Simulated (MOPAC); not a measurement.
# PM6-D3 run of CH5GeO2 (SMILES C[O][GeH][OH]), part 2 of 2

MOPAC 23.2.5. The steps go on from the part before.

## (3) The singlet cation: the energy at PM6-D3

Contents of input.mop:

```
DISP 1SCF CHARGE=1 PM6-D3 THREADS=1 AUX(PRECISION=6)


C      0.362474 1     0.910470 1    -1.024277 1
O      0.406409 1    -0.473247 1    -0.781212 1
Ge     0.243332 1    -1.352139 1     0.739919 1
O     -0.871617 1    -0.490227 1     1.778394 1
H      0.419904 1     1.003315 1    -2.119948 1
H     -0.578163 1     1.340381 1    -0.658580 1
H      1.225788 1     1.403646 1    -0.559105 1
H     -0.354168 1    -2.692496 1     0.430653 1
H     -1.034092 1     0.374176 1     1.989134 1
```

Run with:

```
mopac input.mop
```

input.out:

```text
MOPAC v23.2.5
PM6-D3 CALCULATION RESULTS

 *  PM6-D3     - CORRECT DISPERSION USING D3 METHOD
 *
 *
 *
 *                 CHARGE ON SYSTEM = +1
 *
 *
 *
 *  1SCF       - DO 1 SCF AND THEN STOP
 *  THREADS=1  - MULTI-THREADING NOT USED
 *  AUX        - OUTPUT AUXILIARY INFORMATION
 *  DISP       - PRINT DISPERSION AND HYDROGEN BOND ENERGIES
DISP 1SCF CHARGE=1 PM6-D3 THREADS=1 AUX(PRECISION=6)

   ATOM   CHEMICAL          X               Y               Z
  NUMBER   SYMBOL      (ANGSTROMS)     (ANGSTROMS)     (ANGSTROMS)

     1       C          0.36247400  *   0.91047000  *  -1.02427700  *
     2       O          0.40640900  *  -0.47324700  *  -0.78121200  *
     3      Ge          0.24333200  *  -1.35213900  *   0.73991900  *
     4       O         -0.87161700  *  -0.49022700  *   1.77839400  *
     5       H          0.41990400  *   1.00331500  *  -2.11994800  *
     6       H         -0.57816300  *   1.34038100  *  -0.65858000  *
     7       H          1.22578800  *   1.40364600  *  -0.55910500  *
     8       H         -0.35416800  *  -2.69249600  *   0.43065300  *
     9       H         -1.03409200  *   0.37417600  *   1.98913400  *

          CARTESIAN COORDINATES

    NO.       ATOM           X           Y           Z

     1         C          0.3625      0.9105     -1.0243
     2         O          0.4064     -0.4732     -0.7812
     3        Ge          0.2433     -1.3521      0.7399
     4         O         -0.8716     -0.4902      1.7784
     5         H          0.4199      1.0033     -2.1199
     6         H         -0.5782      1.3404     -0.6586
     7         H          1.2258      1.4036     -0.5591
     8         H         -0.3542     -2.6925      0.4307
     9         H         -1.0341      0.3742      1.9891

           Empirical Formula: C H5 O2 Ge  =     9 atoms

      MOLECULAR POINT GROUP   :   C1

      RHF CALCULATION, NO. OF DOUBLY OCCUPIED LEVELS = 12

 -------------------------------------------------------------------------------
 DISP 1SCF CHARGE=1 PM6-D3 THREADS=1 AUX(PRECISION=6)

     1SCF WAS SPECIFIED, SO BFGS WAS NOT USED
     SCF FIELD WAS ACHIEVED

                              PM6-D3 CALCULATION

          FINAL HEAT OF FORMATION =         89.87890 KCAL/MOL =     376.05333 KJ/MOL

          TOTAL ENERGY            =     -19512.98650 KCAL/MOL = ELECTRONIC ENERGY + CORE-CORE REPULSION
          ENERGY OF ATOMS         =      19604.16864 KCAL/MOL
                              SUM =         91.18213 KCAL/MOL
          DISPERSION ENERGY       =         -1.27059 KCAL/MOL
          H-BOND ENERGY           =         -0.03264 KCAL/MOL
                              SUM =         89.87890 KCAL/MOL = FINAL HEAT OF FORMATION

          TOTAL ENERGY            =       -846.16318 EV
          ELECTRONIC ENERGY       =      -2314.81302 EV
          CORE-CORE REPULSION     =       1468.64984 EV
          COSMO AREA              =        116.03 SQUARE ANGSTROMS
          COSMO VOLUME            =        104.49 CUBIC ANGSTROMS

          IONIZATION POTENTIAL    =         15.941149 EV
          HOMO LUMO ENERGIES (EV) =        -15.941 -7.229
          NO. OF FILLED LEVELS    =         12
          MOLECULAR WEIGHT        =        121.6393         POINT GROUP:  C1

          MOLECULAR DIMENSIONS (Angstroms)

            Atom       Atom       Distance
            H     8    H     5     4.55673
            H     9    H     8     3.16976
            H     7    H     6     1.73226

          SCF CALCULATIONS        =          1

          WALL-CLOCK TIME         =      0.008 SECONDS
          COMPUTATION TIME        =      0.007 SECONDS

   ATOM   CHEMICAL          X               Y               Z
  NUMBER   SYMBOL      (ANGSTROMS)     (ANGSTROMS)     (ANGSTROMS)

     1       C          0.36247400  *   0.91047000  *  -1.02427700  *
     2       O          0.40640900  *  -0.47324700  *  -0.78121200  *
     3      Ge          0.24333200  *  -1.35213900  *   0.73991900  *
     4       O         -0.87161700  *  -0.49022700  *   1.77839400  *
     5       H          0.41990400  *   1.00331500  *  -2.11994800  *
     6       H         -0.57816300  *   1.34038100  *  -0.65858000  *
     7       H          1.22578800  *   1.40364600  *  -0.55910500  *
     8       H         -0.35416800  *  -2.69249600  *   0.43065300  *
     9       H         -1.03409200  *   0.37417600  *   1.98913400  *

                             CARTESIAN COORDINATES

   1    C        0.362474000     0.910470000    -1.024277000
   2    O        0.406409000    -0.473247000    -0.781212000
   3   Ge        0.243332000    -1.352139000     0.739919000
   4    O       -0.871617000    -0.490227000     1.778394000
   5    H        0.419904000     1.003315000    -2.119948000
   6    H       -0.578163000     1.340381000    -0.658580000
   7    H        1.225788000     1.403646000    -0.559105000
   8    H       -0.354168000    -2.692496000     0.430653000
   9    H       -1.034092000     0.374176000     1.989134000

           Empirical Formula: C H5 O2 Ge  =     9 atoms

      MOLECULAR POINT GROUP   :   C1

                  EIGENVALUES
 -34.20818 -34.12661 -29.19406 -25.59945 -22.66227 -20.47571 -20.23220 -19.26072
 -18.47355 -17.93216 -16.17157 -15.94115  -7.22913  -4.51014  -4.26773  -2.98036
  -1.17731   1.06268   1.11517   1.18017   1.73420

              NET ATOMIC CHARGES AND DIPOLE CONTRIBUTIONS

  ATOM NO.   TYPE          CHARGE      No. of ELECS.   s-Pop       p-Pop
    1          C          -0.159709        4.1597     1.09887     3.06084
    2          O          -0.566800        6.5668     1.77490     4.79190
    3         Ge           1.434703        2.5653     1.16847     1.39683
    4          O          -0.697302        6.6973     1.68162     5.01568
    5          H           0.194839        0.8052     0.80516
    6          H           0.146247        0.8538     0.85375
    7          H           0.150480        0.8495     0.84952
    8          H           0.131440        0.8686     0.86856
    9          H           0.366103        0.6339     0.63390
 DIPOLE           X         Y         Z       TOTAL
 POINT-CHG.     1.480    -1.237     0.746     2.068
 HYBRID         0.302     0.843     0.462     1.008
 SUM            1.782    -0.394     1.208     2.188

          ATOMIC ORBITAL ELECTRON POPULATIONS

     Atom    s        px        py        pz
    1  C   1.09887   1.14812   0.74064   1.17208
    2  O   1.77490   1.84344   1.38105   1.56741
    3 Ge   1.16847   0.34592   0.65065   0.40026
    4  O   1.68162   1.69344   1.50820   1.81404
    5  H   0.80516
    6  H   0.85375
    7  H   0.84952
    8  H   0.86856
    9  H   0.63390

 *                    *
 * JOB ENDED NORMALLY *
 *                    *

 TOTAL JOB TIME:             0.01 SECONDS

 == MOPAC DONE ==
```

Wall time 0.04 s (1 thread of Intel Xeon 6975P-C (Granite Rapids), shared host).

## (4) Results

The summary covers parts 1 to 2.

Level: PM6-D3.

| quantity | value |
| --- | --- |
| run 2, PM6-D3: heat of formation | -79.5 kcal/mol |
| run 2, PM6-D3: lowest harmonic wavenumber | 87 cm⁻¹ |
| run 2, PM6-D3: highest harmonic wavenumber | 2747 cm⁻¹ |
| run 2, PM6-D3: zero-point energy | 142.2 kJ/mol |
| singlet cation: total energy | -31.09592 Eh |
| singlet cation: HOMO energy | -15.94 eV |
| singlet cation: LUMO energy | -7.23 eV |
| singlet cation: HOMO–LUMO gap | 8.71 eV |
| singlet cation: dispersion energy | -5.32 kJ/mol |
| singlet cation: heat of formation | 89.9 kcal/mol |
| vertical ionisation energy (to the singlet cation) | 7.346 eV |

Removing an electron at fixed nuclei costs 7.35 eV (709 kJ/mol). Only the singlet of the ionised species was computed; a triplet could lie lower. All 21 modes (run 2, PM6-D3) are real, so the shape is a minimum at this level.
